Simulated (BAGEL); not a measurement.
# triplet C3H2F4 at 3 levels

We compute a comparison of 3 runs (UHF/3-21G, ROHF/6-31G*, ROHF/def2-SVP) of triplet C3H2F4. 

Program for the calculation: BAGEL 1.2.2.

## Step 1: The structure to begin with

C3H2F4 has 9 atoms, charge 0, and is taken as a triplet. SMILES of the parent species: `C=C(F)C(F)(F)F`. The shape is that of a PBE0-D4/def2-TZVP optimisation. That shape belongs to the parent species and isn't relaxed for this state.

Bond lengths: C1–C2 1.315 Å, C2–F3 1.331 Å, C2–C4 1.505 Å, C4–F5 1.335 Å, C4–F6 1.332 Å, C4–F7 1.335 Å, C1–H8 1.082 Å, C1–H9 1.079 Å. Some angles: C1–C2–F3 123.0°, C1–C2–C4 125.9°, F3–C2–C4 111.1°, C2–C4–F5 110.9°, C2–C4–F6 111.2°, C2–C4–F7 110.9°, F5–C4–F6 108.1°, F5–C4–F7 107.4°, F6–C4–F7 108.1°, C2–C1–H8 120.5°.

## Step 2: A single-point energy at UHF/3-21G (density fitting with cc-pvqz-jkfit) (run 1)

calc.json reads:

```json
{ "bagel": [

{
  "title": "molecule",
  "basis": "3-21g",
  "df_basis": "cc-pvqz-jkfit",
  "angstrom": "true",
  "geometry": [
    { "atom": "C", "xyz": [       0.141300,      -0.942200,       1.073600 ] },
    { "atom": "C", "xyz": [      -0.034700,      -0.525700,      -0.161700 ] },
    { "atom": "F", "xyz": [      -0.225800,      -1.353100,      -1.186000 ] },
    { "atom": "C", "xyz": [      -0.050500,       0.909300,      -0.615200 ] },
    { "atom": "F", "xyz": [      -1.218900,       1.216800,      -1.184200 ] },
    { "atom": "F", "xyz": [       0.143300,       1.739700,       0.407600 ] },
    { "atom": "F", "xyz": [       0.905600,       1.134000,      -1.519800 ] },
    { "atom": "H", "xyz": [       0.136100,      -1.999400,       1.302000 ] },
    { "atom": "H", "xyz": [       0.292200,      -0.225700,       1.866800 ] }
  ]
},

{ "title": "uhf", "nopen": 2 },

{ "title": "print", "file": "orbitals.molden", "orbitals": "true" }

]}
```

Run with:

```bash
BAGEL_NUM_THREADS=1 BAGEL calc.json > calc.out
```

The log of the run:

```text
* using 1 threads per process

  ===============================================================
  ===============================================================

  *** Geometry ***

  { "atom" : "C", "xyz" : [      0.267018,     -1.780500,      2.028810 ] },
  { "atom" : "C", "xyz" : [     -0.065573,     -0.993429,     -0.305569 ] },
  { "atom" : "F", "xyz" : [     -0.426700,     -2.556988,     -2.241215 ] },
[... 5 lines of this table left out ...]
  { "atom" : "H", "xyz" : [      0.552178,     -0.426511,      3.527741 ] },

  Number of auxiliary basis functions:      844

  Since a DF basis is specified, we compute 2- and 3-index integrals:
    o Being stored without compression. Storage requirement is 0.030 GB

  Number of basis functions:       67
  Number of electrons      :       56

    * METHOD: MOLECULE                             0.80

  *** Open-shell HF ***

  === Nuclear Repulsion ===
   334.1960363096

      * DIIS with orbital gradients will be used.

  === UHF iteration (3-21g) ===
      0       -509.32918513          0.05287710           0.30
      1       -509.51275919          0.03167001           0.29
      2       -509.56336936          0.01859011           0.33
[... 14 lines of this table left out ...]
     17       -509.58891153          0.00000000           0.32
    * SCF iteration converged.

    * S^2 (UHF) is 2.0190

    * Permanent dipole moment:
           (   -0.124530,     0.546766,    -0.932476) a.u.

    * METHOD: UHF                                  5.69

    * METHOD: PRINT                                0.03

  ===============================================================
```

It took 7.2 s on 1 thread of AMD EPYC 7R43 (Zen 3), shared host; peak memory 0.15 GiB.

## Step 3: The energy at ROHF/6-31G(d) (density fitting with cc-pvqz-jkfit, spherical functions) (run 2)

job.json reads:

```json
{ "bagel" : [

{
  "title" : "molecule",
  "basis" : "6-31gs.json",
  "df_basis" : "cc-pvqz-jkfit",
  "angstrom" : true,
  "geometry" : [
    { "atom" : "C", "xyz" : [       0.141300,      -0.942200,       1.073600 ] },
    { "atom" : "C", "xyz" : [      -0.034700,      -0.525700,      -0.161700 ] },
    { "atom" : "F", "xyz" : [      -0.225800,      -1.353100,      -1.186000 ] },
    { "atom" : "C", "xyz" : [      -0.050500,       0.909300,      -0.615200 ] },
    { "atom" : "F", "xyz" : [      -1.218900,       1.216800,      -1.184200 ] },
    { "atom" : "F", "xyz" : [       0.143300,       1.739700,       0.407600 ] },
    { "atom" : "F", "xyz" : [       0.905600,       1.134000,      -1.519800 ] },
    { "atom" : "H", "xyz" : [       0.136100,      -1.999400,       1.302000 ] },
    { "atom" : "H", "xyz" : [       0.292200,      -0.225700,       1.866800 ] }
  ]
},

{
  "title" : "rohf",
  "nopen" : 2
},

{
  "title" : "print",
  "file" : "orbitals.molden",
  "orbitals" : true
}

]}
```

The basis set 6-31G* is read from a file made from the Basis Set Exchange's data (not shown).

Run with:

```bash
BAGEL_NUM_THREADS=1 BAGEL job.json > job.out
```

The log of the run:

```text
* using 1 threads per process

  ===============================================================
  ===============================================================

  *** Geometry ***

  { "atom" : "C", "xyz" : [      0.267018,     -1.780500,      2.028810 ] },
  { "atom" : "C", "xyz" : [     -0.065573,     -0.993429,     -0.305569 ] },
  { "atom" : "F", "xyz" : [     -0.426700,     -2.556988,     -2.241215 ] },
[... 5 lines of this table left out ...]
  { "atom" : "H", "xyz" : [      0.552178,     -0.426511,      3.527741 ] },

  Number of auxiliary basis functions:      844

  Since a DF basis is specified, we compute 2- and 3-index integrals:
    o Being stored without compression. Storage requirement is 0.070 GB

  Number of basis functions:      102
  Number of electrons      :       56

    * METHOD: MOLECULE                             1.19

  *** Open-shell HF ***

  === Nuclear Repulsion ===
   334.1960363096

      * DIIS with orbital gradients will be used.

  === ROHF iteration (6-31gs.json) ===
      0       -512.03130682          0.04194577           0.60
      1       -512.23755083          0.02787972           0.55
      2       -512.30771887          0.01731435           0.53
[... 12 lines of this table left out ...]
     15       -512.35382770          0.00000000           0.49
    * SCF iteration converged.

    * S^2 (ROHF) is 2.0000

    * Permanent dipole moment:
           (   -0.113144,     0.483162,    -0.843370) a.u.

    * METHOD: ROHF                                 8.98

    * METHOD: PRINT                                0.06

  ===============================================================
```

Wall time 11 s (1 thread of AMD EPYC 7R43 (Zen 3), shared host); peak memory 0.23 GiB.

## Step 4: A single-point energy at ROHF/def2-SVP (density fitting with cc-pvqz-jkfit) (run 3)

job.json reads:

```json
{ "bagel" : [

{
  "title" : "molecule",
  "basis" : "svp",
  "df_basis" : "cc-pvqz-jkfit",
  "angstrom" : true,
  "geometry" : [
    { "atom" : "C", "xyz" : [    0.141300,   -0.942200,    1.073600 ] },
    { "atom" : "C", "xyz" : [   -0.034700,   -0.525700,   -0.161700 ] },
    { "atom" : "F", "xyz" : [   -0.225800,   -1.353100,   -1.186000 ] },
    { "atom" : "C", "xyz" : [   -0.050500,    0.909300,   -0.615200 ] },
    { "atom" : "F", "xyz" : [   -1.218900,    1.216800,   -1.184200 ] },
    { "atom" : "F", "xyz" : [    0.143300,    1.739700,    0.407600 ] },
    { "atom" : "F", "xyz" : [    0.905600,    1.134000,   -1.519800 ] },
    { "atom" : "H", "xyz" : [    0.136100,   -1.999400,    1.302000 ] },
    { "atom" : "H", "xyz" : [    0.292200,   -0.225700,    1.866800 ] }
  ]
},
{
  "title" : "rohf",
  "nopen" : 2
},
{
  "title" : "print",
  "file" : "orbitals.molden",
  "orbitals" : true
}

]}
```

Run with:

```bash
BAGEL_NUM_THREADS=1 BAGEL job.json > job.out
```

The log of the run:

```text
* using 1 threads per process

  ===============================================================
  ===============================================================

  *** Geometry ***

  { "atom" : "C", "xyz" : [      0.267018,     -1.780500,      2.028810 ] },
  { "atom" : "C", "xyz" : [     -0.065573,     -0.993429,     -0.305569 ] },
  { "atom" : "F", "xyz" : [     -0.426700,     -2.556988,     -2.241215 ] },
[... 5 lines of this table left out ...]
  { "atom" : "H", "xyz" : [      0.552178,     -0.426511,      3.527741 ] },

  Number of auxiliary basis functions:      844

  Since a DF basis is specified, we compute 2- and 3-index integrals:
    o Being stored without compression. Storage requirement is 0.079 GB

  Number of basis functions:      108
  Number of electrons      :       56

    * METHOD: MOLECULE                             1.15

  *** Open-shell HF ***

  === Nuclear Repulsion ===
   334.1960363096

      * DIIS with orbital gradients will be used.

  === ROHF iteration (svp) ===
      0       -511.64492716          0.03642693           0.65
      1       -511.84873683          0.02351693           0.56
      2       -511.91248623          0.01438093           0.54
[... 11 lines of this table left out ...]
     14       -511.95224551          0.00000001           0.57
    * SCF iteration converged.

    * S^2 (ROHF) is 2.0000

    * Permanent dipole moment:
           (   -0.119405,     0.499205,    -0.887740) a.u.

    * METHOD: ROHF                                 9.10

    * METHOD: PRINT                                0.07

  ===============================================================
```

It took 11 s on 1 thread of AMD EPYC 7R43 (Zen 3), shared host; peak memory 0.25 GiB.

## Step 5: Overview of the runs

| run | level | energy (Eh) | dipole moment (D) | ⟨S²⟩ | wall time |
| --- | --- | --- | --- | --- | --- |
| 1 | UHF/3-21G (density fitting with cc-pvqz-jkfit) | -509.588912 | 2.77 | 2.019 | 7.2 s |
| 2 | ROHF/6-31G* (density fitting with cc-pvqz-jkfit, spherical functions) | -512.353828 | 2.49 | 2.000 | 11 s |
| 3 | ROHF/def2-SVP (density fitting with cc-pvqz-jkfit) | -511.952246 | 2.61 | 2.000 | 11 s |

## Step 6: What came out

| quantity | value |
| --- | --- |
| run 3: total energy | -511.95225 Eh |
| run 3: dipole moment | 2.61 D |
| run 3: ⟨S²⟩ | 2.000 |

What this shows: The dipole moment (its size) runs from 2.49 D (ROHF/6-31G*) to 2.77 D (UHF/3-21G). The two ends differ in method and basis. All runs together took 29 s, the longest 11 s.
